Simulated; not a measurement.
CH5FO2Si, SMILES CO[SiH](O)F, energies of removing a hydrogen

With the program through its Python package.

Typed at the interpreter:
```pycon
>>> import dft
>>> def total_energy(molecule, charge=0, unpaired=0):
...     calc = (
...         molecule.calculation()
...         .basis(gaussian="def2-SVPD")
...         .functional("pbe0")
...     )
...     if charge:
...         calc = calc.charge(charge)
...     if unpaired:
...         calc = calc.spin("collinear", total=unpaired)
...     return calc.run(threads=1, pin="off").report["free_energy_ev"]
...
>>> def without(molecule, index):
...     rest = dft.Crystal.molecule()
...     for i, site in enumerate(molecule.cartesian_sites):
...         if i != index:
...             rest = rest.atom(site.symbol, site.position_ang)
...     return rest
...
>>> geometry_ang = [
...     ("C", [-1.4909, 0.2741, -0.3273]),
...     ("O", [-0.5417, -0.5876, 0.096]),
...     ("Si", [1.013, -0.113, -0.0543]),
...     ("O", [2.0849, -1.2297, 0.6816]),
...     ("F", [1.2224, 1.2521, 0.7426]),
...     ("H", [-1.4399, 0.5567, -1.4094]),
...     ("H", [-1.4942, 1.2492, 0.248]),
...     ("H", [-2.4758, -0.1368, -0.1914]),
...     ("H", [1.4186, 0.0841, -1.4186]),
...     ("H", [1.7867, -1.4003, 1.6359]),
... ]
>>> geometry = dft.Crystal.molecule()
>>> for symbol, xyz in geometry_ang:
...     geometry = geometry.atom(symbol, xyz)
...
>>> whole = total_energy(geometry, 0)
>>> hydrogen = total_energy(dft.Crystal.molecule().atom("H", (0, 0, 0)), 0, 1)
>>> print(f"E(molecule) = {whole:.5f} eV, E(H) = {hydrogen:.5f} eV")
E(molecule) = -15791.08251 eV, E(H) = -13.61361 eV
>>> for index in [7, 8, 9]:
...     radical = total_energy(without(geometry, index), 0, 1)
...     print(f"H{index}: homolysis {(radical + hydrogen - whole):.3f} eV")
...
H7: homolysis 4.638 eV
H8: homolysis 4.220 eV
H9: homolysis 5.342 eV
```

Reading the output:
- These settings explore the input space; basis and method may be short of convergence.
- The geometry is a force-field or estimated start, not a minimum of this method, and the basis set is short of its limit. All parts are taken at fixed geometry, without zero-point energy.
- The whole script took 48 s on 1 thread of Arm Neoverse V2, on a shared host, peak memory 0.64 GiB.
